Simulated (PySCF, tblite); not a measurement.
**C7H11NSe: geometry, infrared bands and NMR shifts**

What infrared bands and NMR shifts should C7H11NSe (`C[Se]C/C=C/CCC#N`) show?

The runs use tblite 0.8.0 and PySCF 2.14.0, with density-fitted response routines of our own; the level of theory stands in each step. All values are computed, except where a source is named. Atoms are numbered from 0 throughout.

## 1. The starting structure

20 atoms, charge 0, multiplicity 1; geometry from: force field or distance geometry start.

Bonds of the start (Å): C0–Se1 1.96, Se1–C2 1.92, C2–C3 1.49, C3–C4 1.32, C4–C5 1.49, C5–C6 1.50, C6–C7 1.46, C7–N8 1.16, C0–H9 1.09, C0–H10 1.12, C0–H11 1.12, C2–H12 1.10, C2–H13 1.12, C3–H14 1.10, C4–H15 1.09, C5–H16 1.11, C5–H17 1.09, C6–H18 1.13, C6–H19 1.11.

## 2. Relaxing the molecule with GFN2-xTB

What the job is given:

```
{"job": {"kind": "relax", "xc": "GFN2-xTB", "basis": "xTB"}, "charge": 0, "multiplicity": 1}
C      3.962800     0.349900     0.298400
Se     2.670100    -0.971600     0.949400
C      1.401300    -1.227000    -0.462500
C      0.037800    -0.723000    -0.135900
C     -0.580200     0.223100    -0.816200
C     -1.946700     0.722600    -0.488200
C     -2.551700     0.050100     0.710000
C     -3.867900     0.665600     0.894200
N     -4.907500     1.162200     1.032800
H      4.797200     0.504200     0.975400
H      3.381700     1.303200     0.248800
H      4.286900    -0.004800    -0.710400
H      1.727500    -0.665900    -1.353900
H      1.376800    -2.326800    -0.694400
H     -0.519400    -1.125800     0.719100
H     -0.105300     0.694100    -1.677800
H     -1.918900     1.810800    -0.273000
H     -2.577200     0.512300    -1.357200
H     -2.722500    -1.044300     0.502300
H     -1.949800     0.101800     1.636100
```

Run with:

```
OMP_NUM_THREADS=1 python probes_run.py task.json out
```

This one command runs all jobs of the session in turn.

The program printed:

```text
step      E/eV     max force
  0    -723.87103    2.234
  1    -723.96062    6.019
  2    -724.06009    2.479
  3    -724.13862    0.757
  4    -724.16405    0.465
  5    -724.19341    0.815
  6    -724.21276    0.415
  7    -724.22489    0.301
  8    -724.23701    0.402
  9    -724.24456    0.333
 10    -724.24957    0.161
 11    -724.25349    0.142
 12    -724.25617    0.153
 13    -724.25786    0.112
 14    -724.25921    0.083
 15    -724.26079    0.106
 16    -724.26258    0.145
 17    -724.26419    0.116
 18    -724.26538    0.095
 19    -724.26628    0.072
 20    -724.26702    0.096
 21    -724.26754    0.068
 22    -724.26788    0.049
 23    -724.26821    0.054
 24    -724.26863    0.079
 25    -724.26909    0.077
 26    -724.26950    0.045
 27    -724.26987    0.043
 28    -724.27032    0.087
 29    -724.27093    0.120
 30    -724.27161    0.104
 31    -724.27216    0.053
 32    -724.27261    0.056
 33    -724.27307    0.070
 34    -724.27353    0.077
 35    -724.27394    0.048
 36    -724.27428    0.044
 37    -724.27465    0.068
 38    -724.27516    0.094
 39    -724.27579    0.082
 40    -724.27647    0.056
 41    -724.27713    0.056
 42    -724.27785    0.099
 43    -724.27866    0.109
 44    -724.27953    0.090
 45    -724.28048    0.094
 46    -724.28163    0.113
 47    -724.28309    0.155
 48    -724.28477    0.129
 49    -724.28620    0.086
 50    -724.28722    0.087
 51    -724.28825    0.083
 52    -724.28894    0.138
 53    -724.29021    0.097
 54    -724.29096    0.062
 55    -724.29186    0.058
 56    -724.29228    0.057
 57    -724.29313    0.065
 58    -724.29368    0.053
 59    -724.29432    0.054
 60    -724.29504    0.078
 61    -724.29611    0.092
 62    -724.29733    0.078
 63    -724.29862    0.091
 64    -724.29994    0.146
 65    -724.30128    0.115
 66    -724.30275    0.100
 67    -724.30422    0.065
 68    -724.30514    0.077
 69    -724.30591    0.072
 70    -724.30685    0.078
 71    -724.30785    0.084
 72    -724.30885    0.079
 73    -724.30985    0.075
 74    -724.31092    0.095
 75    -724.31202    0.088
 76    -724.31313    0.076
 77    -724.31432    0.078
 78    -724.31562    0.096
 79    -724.31821    0.158
 80    -724.32183    0.204
 81    -724.32562    0.167
 82    -724.32889    0.119
 83    -724.33144    0.134
 84    -724.33385    0.164
 85    -724.33584    0.279
 86    -724.33863    0.171
 87    -724.34080    0.088
 88    -724.34235    0.082
 89    -724.34323    0.080
 90    -724.34432    0.055
 91    -724.34481    0.050
 92    -724.34518    0.046
 93    -724.34556    0.056
 94    -724.34593    0.046
 95    -724.34627    0.044
 96    -724.34658    0.037
 97    -724.34681    0.037
 98    -724.34702    0.045
 99    -724.34725    0.042
100    -724.34748    0.032
101    -724.34766    0.030
102    -724.34778    0.032
103    -724.34792    0.030
104    -724.34811    0.044
105    -724.34841    0.047
106    -724.34880    0.056
107    -724.34924    0.067
108    -724.34983    0.063
109    -724.35039    0.047
110    -724.35090    0.046
111    -724.35126    0.046
112    -724.35146    0.027
113    -724.35162    0.029
114    -724.35179    0.026
115    -724.35193    0.024
116    -724.35202    0.031
117    -724.35209    0.023
118    -724.35217    0.026
119    -724.35228    0.024
120    -724.35243    0.032
121    -724.35254    0.034
122    -724.35271    0.032
123    -724.35293    0.036
124    -724.35325    0.039
125    -724.35360    0.047
126    -724.35392    0.041
127    -724.35419    0.035
128    -724.35442    0.026
129    -724.35465    0.027
130    -724.35484    0.050
131    -724.35497    0.026
132    -724.35507    0.021
133    -724.35514    0.019
134    -724.35520    0.014
135    -724.35524    0.010
```

Relaxation path: (not every step is listed)

| step | energy from step 0 (eV) | largest force (eV/Å) |
| --- | --- | --- |
| 0 | 0.0000 | 2.2341 |
| 1 | -0.0896 | 6.0186 |
| 2 | -0.1891 | 2.4792 |
| 3 | -0.2676 | 0.7569 |
| 4 | -0.2930 | 0.4647 |
| 5 | -0.3224 | 0.8145 |
| 6 | -0.3417 | 0.4150 |
| 7 | -0.3539 | 0.3007 |
| 8 | -0.3660 | 0.4019 |
| 20 | -0.3960 | 0.0959 |
| 32 | -0.4016 | 0.0558 |
| 44 | -0.4085 | 0.0903 |
| 56 | -0.4212 | 0.0572 |
| 68 | -0.4341 | 0.0773 |
| 80 | -0.4508 | 0.2043 |
| 92 | -0.4742 | 0.0465 |
| 104 | -0.4771 | 0.0437 |
| 116 | -0.4810 | 0.0307 |
| 128 | -0.4834 | 0.0258 |
| 130 | -0.4838 | 0.0497 |
| 131 | -0.4839 | 0.0259 |
| 132 | -0.4840 | 0.0210 |
| 133 | -0.4841 | 0.0190 |
| 134 | -0.4842 | 0.0139 |
| 135 | -0.4842 | 0.0102 |

Close pairs (by a distance rule), those that changed most:

| bond | before (Å) | after (Å) | change (Å) |
| --- | --- | --- | --- |
| Se1–C2 | 1.915 | 1.996 | +0.081 |
| C2–H13 | 1.124 | 1.090 | -0.034 |
| C6–H18 | 1.127 | 1.094 | -0.033 |
| C5–C6 | 1.501 | 1.533 | +0.031 |
| C0–H10 | 1.118 | 1.088 | -0.030 |
| C0–H11 | 1.117 | 1.088 | -0.030 |
| C6–C7 | 1.465 | 1.440 | -0.024 |
| C7–N8 | 1.160 | 1.143 | -0.018 |

The next job starts from the end point, and lists it.

## 3. Infrared spectrum with GFN2-xTB

What the job is given:

```
{"job": {"kind": "ir", "xc": "GFN2-xTB", "basis": "xTB"}, "charge": 0, "multiplicity": 1}
C      3.061660     0.657046     0.317519
Se     2.920003    -1.245802     0.723039
C      1.477415    -1.663634    -0.591914
C      0.204308    -1.025718    -0.190914
C     -0.276055     0.069022    -0.764640
C     -1.533649     0.801026    -0.412624
C     -2.375934     0.132797     0.679827
C     -3.570301     0.901321     0.918942
N     -4.510034     1.528817     1.090497
H      3.797314     1.083038     0.993703
H      2.092685     1.126202     0.472017
H      3.386930     0.779888    -0.713032
H      1.836384    -1.312016    -1.559746
H      1.408826    -2.751695    -0.589217
H     -0.298081    -1.492082     0.644766
H      0.261815     0.507727    -1.596992
H     -1.269353     1.815378    -0.092900
H     -2.138916     0.906440    -1.319059
H     -2.666612    -0.875804     0.372222
H     -1.813554     0.068726     1.615470
```

The program printed:

```text
mode    cm-1     km/mol
  1      31.4      1.25
  2      53.6      6.33
  3      62.6      3.45
  4      81.6      3.67
  5     116.3      3.10
  6     132.9      0.45
  7     177.2      2.71
  8     188.8      2.65
  9     211.4      3.02
 10     288.6      4.14
 11     341.0      1.59
 12     397.2      2.16
 13     501.0      6.05
 14     538.9      4.85
 15     574.9     22.33
 16     613.1      3.99
 17     728.4      3.64
 18     795.1     10.23
 19     805.3      1.71
 20     885.0     25.46
 21     889.2     14.20
 22     955.2      5.27
 23     997.4      2.01
 24    1008.5     16.31
 25    1012.3     13.29
 26    1061.5      2.23
 27    1119.0      0.74
 28    1123.4      9.69
 29    1130.1      5.68
 30    1161.1     16.10
 31    1239.2      4.77
 32    1242.9      8.36
 33    1276.8      2.33
 34    1283.0     10.90
 35    1302.5      2.27
 36    1349.3      9.04
 37    1418.6      0.85
 38    1432.4      4.35
 39    1434.3      5.99
 40    1435.7      6.75
 41    1466.3      9.40
 42    1715.9      6.77
 43    2415.8    241.94
 44    2929.9     15.25
 45    2956.8     12.49
 46    2960.4     20.54
 47    2966.5     16.71
 48    2969.7     22.59
 49    2977.0     11.68
 50    2999.9      6.98
 51    3008.1     12.81
 52    3035.6      7.72
 53    3042.7     34.92
 54    3077.4     37.85
```

The strongest bands and the atoms that carry them (share of the mass-weighted mode):

| cm⁻¹ | km/mol | atoms |
| --- | --- | --- |
| 575 | 22.3 | C0 72 %, Se1 15 % |
| 885 | 25.5 | H10 42 %, H9 24 %, C0 13 % |
| 2416 | 241.9 | C7 60 %, N8 39 % |
| 2960 | 20.5 | H18 61 %, H19 24 % |
| 2966 | 16.7 | H12 90 % |
| 2970 | 22.6 | H19 52 %, H18 30 % |
| 3043 | 34.9 | H15 89 % |
| 3077 | 37.9 | H14 90 % |

## 4. NMR shieldings: PBE0/pcSseg-1

Settings changed since step 3:

```diff
@@ -1,2 +1,2 @@
-{"job": {"kind": "ir", "xc": "GFN2-xTB", "basis": "xTB"}, "charge": 0, "multiplicity": 1}
+{"job": {"kind": "nmr", "xc": "PBE0", "basis": "pcSseg-1"}, "charge": 0, "multiplicity": 1}
 C      3.061660     0.657046     0.317519
```

Method: GIAO PBE0/pcSseg-1 NMR shielding, non-relativistic, gas phase.

The program printed:

```text
coarse grid: 75904 points
cycle   1  E = -2728.5847346789  dE = -3.294e-02  |g| = 8.091e-01  |ddm| = 4.198e+00
cycle   2  E = -2728.4674606650  dE =  1.173e-01  |g| = 9.733e-01  |ddm| = 1.220e+00
cycle   3  E = -2728.6184950572  dE = -1.510e-01  |g| = 4.242e-01  |ddm| = 9.971e-01
cycle   4  E = -2728.6553690448  dE = -3.687e-02  |g| = 7.452e-02  |ddm| = 2.898e-01
cycle   5  E = -2728.6563420715  dE = -9.730e-04  |g| = 2.215e-02  |ddm| = 8.868e-02
cycle   6  E = -2728.6564859926  dE = -1.439e-04  |g| = 3.694e-03  |ddm| = 3.116e-02
cycle   7  E = -2728.6564891384  dE = -3.146e-06  |g| = 1.499e-03  |ddm| = 4.501e-03
final grid: 161616 points
cycle   8  E = -2728.6566057964  dE =  3.022e-07  |g| = 1.949e-03  |ddm| = 3.753e-03
cycle   9  E = -2728.6566046343  dE =  1.162e-06  |g| = 2.972e-03  |ddm| = 3.996e-03
cycle  10  E = -2728.6566066125  dE = -1.978e-06  |g| = 6.777e-04  |ddm| = 2.511e-03
cycle  11  E = -2728.6566067097  dE = -9.724e-08  |g| = 5.599e-05  |ddm| = 4.653e-04
cycle  12  E = -2728.6566067105  dE = -7.740e-10  |g| = 1.417e-05  |ddm| = 6.181e-05
converged SCF energy = -2728.6566067105

GIAO shielding tensors (ppm)
atom      isotropic    diamagn.    paramagn.     s11        s22        s33       span
  0 C      173.678     248.231     -74.553    156.657    174.137    190.241     33.584
  1 Se    1612.667    2997.265   -1384.598   1353.940   1442.259   2041.803    687.862
  2 C      146.982     246.385     -99.403    131.672    150.936    158.338     26.666
  3 C       56.253     257.329    -201.075    -49.676     58.903    159.533    209.209
  4 C       51.141     256.882    -205.741    -51.410     61.321    143.511    194.921
  5 C      153.700     250.013     -96.314    143.941    145.333    171.824     27.883
  6 C      172.802     246.194     -73.392    164.280    171.698    182.429     18.150
  7 C       62.837     255.787    -192.950    -56.930    -49.202    294.643    351.573
  8 N      -31.790     338.470    -370.260   -197.929   -197.249    299.808    497.738
  9 H       30.027      28.187       1.840     24.329     26.539     39.212     14.883
 10 H       29.741      31.873      -2.132     23.721     28.985     36.518     12.797
 11 H       29.969      29.393       0.576     24.504     26.612     38.793     14.289
 12 H       28.733      30.339      -1.606     22.662     28.066     35.472     12.811
 13 H       28.663      28.970      -0.307     22.590     27.140     36.259     13.670
 14 H       26.370      34.428      -8.057     22.231     25.152     31.728      9.497
 15 H       26.027      34.463      -8.436     23.345     24.345     30.391      7.047
 16 H       29.036      31.691      -2.655     24.238     29.195     33.675      9.437
 17 H       29.179      30.404      -1.226     24.159     29.030     34.348     10.189
 18 H       29.468      27.822       1.646     23.966     30.103     34.335     10.369
 19 H       29.330      29.645      -0.315     23.683     30.178     34.129     10.447
```

It took 2 min on 1 thread of Intel Xeon at 2.50GHz, shared host; peak memory 1.1 GiB.

Shifts follow as δ = σ(reference) − σ, with reference shieldings (ppm) from runs at the same level and on the same kind of geometry: ¹H TMS 31.72, ¹³C TMS 186.9, ¹⁵N NH3 267.7, ⁷⁷Se Me2Se 1758. The references are single molecules in the gas phase, so shifts against H2O, NH3, PH3, H3PO4 or CFCl3 are not on the usual liquid scales and can be off by tens of ppm. Atoms listed in one row are averaged.

| atoms | environment | σ (ppm) | δ (ppm) |
| --- | --- | --- | --- |
| C4 | alkene CH | 51.1 | 135.8 |
| C3 | alkene CH | 56.3 | 130.7 |
| C7 | nitrile carbon | 62.8 | 124.1 |
| C2 | allylic sp3 CH2 bonded to Se | 147.0 | 39.9 |
| C5 | allylic sp3 CH2 | 153.7 | 33.2 |
| C6 | sp3 CH2 α to a nitrile | 172.8 | 14.1 |
| C0 | methyl carbon bonded to Se | 173.7 | 13.2 |
| H15 | hydrogen on an alkene CH | 26.03 | 5.69 |
| H14 | hydrogen on an alkene CH | 26.37 | 5.35 |
| H12, H13 | hydrogen on an allylic sp3 CH2 bonded to Se | 28.70 | 3.02 |
| H16, H17 | hydrogen on an allylic sp3 CH2 | 29.11 | 2.61 |
| H18, H19 | hydrogen on an sp3 CH2 α to a nitrile | 29.40 | 2.32 |
| H9, H10, H11 | hydrogen on a methyl carbon bonded to Se | 29.91 | 1.80 |
| Se1 | selenium bonded to 2 C | 1613 | 146 |
| N8 | nitrile nitrogen | -31.8 | 299.5 |

Charges from the same density, by scheme (e):

| atoms | Mulliken | IAO | Hirshfeld | ESP fit |
| --- | --- | --- | --- | --- |
| C0 | -0.35 | -0.54 | -0.14 | -0.69 |
| Se1 | -0.14 | 0.12 | 0.02 | -0.02 |
| C2 | -0.23 | -0.36 | -0.08 | -0.78 |
| C3 | -0.14 | -0.16 | -0.06 | 0.07 |
| C4 | -0.18 | -0.16 | -0.04 | -0.33 |
| C5 | -0.18 | -0.25 | -0.05 | 0.07 |
| C6 | -0.25 | -0.30 | -0.04 | -0.05 |
| C7 | 0.07 | 0.14 | 0.09 | 0.31 |
| N8 | -0.24 | -0.25 | -0.23 | -0.47 |

Mayer bond orders: C0–Se1 1.03, Se1–C2 1.01, C2–C3 1.03, C3–C4 1.84, C4–C5 1.07, C5–C6 1.03, C6–C7 1.02, C7–N8 3.08.

## 5. What came out

| quantity | value |
| --- | --- |
| strongest single infrared mode (GFN2-xTB) | 2416 cm⁻¹, 242 km/mol |
| zero-point energy (GFN2-xTB) | 100.0 kcal/mol |
| ¹³C shifts against TMS (PBE0/pcSseg-1) | 135.8, 130.7, 124.1, 39.9, 33.2, 14.1, 13.2 ppm |
| ¹H shifts against TMS (PBE0/pcSseg-1, means over atoms taken as alike) | 5.69, 5.35, 3.02, 2.61, 2.32, 1.80 ppm |
| ⁷⁷Se shifts against Me2Se (PBE0/pcSseg-1) | 146 ppm |
| ¹⁵N shifts against NH3 (PBE0/pcSseg-1) | 299.5 ppm |

**Reading.** The optimisation took 135 steps and gained 0.484 eV; among the close pairs (by a distance rule), Se1–C2 changed most, from 1.915 to 1.996 Å. No mode is imaginary among the 54: a minimum at this level. The strongest single mode, at 2416 cm⁻¹, moves mainly C7 and N8. GFN2-xTB is a fitted tight-binding method: band positions and strengths are rough. Its intensities can rank the bands wrongly. At PBE0/pcSseg-1: Shielding is most anisotropic at Se1 (span 688 ppm, paramagnetic term -1385 ppm). Spin-orbit coupling is left out, which matters for shieldings and couplings at and beside the heavy atoms.
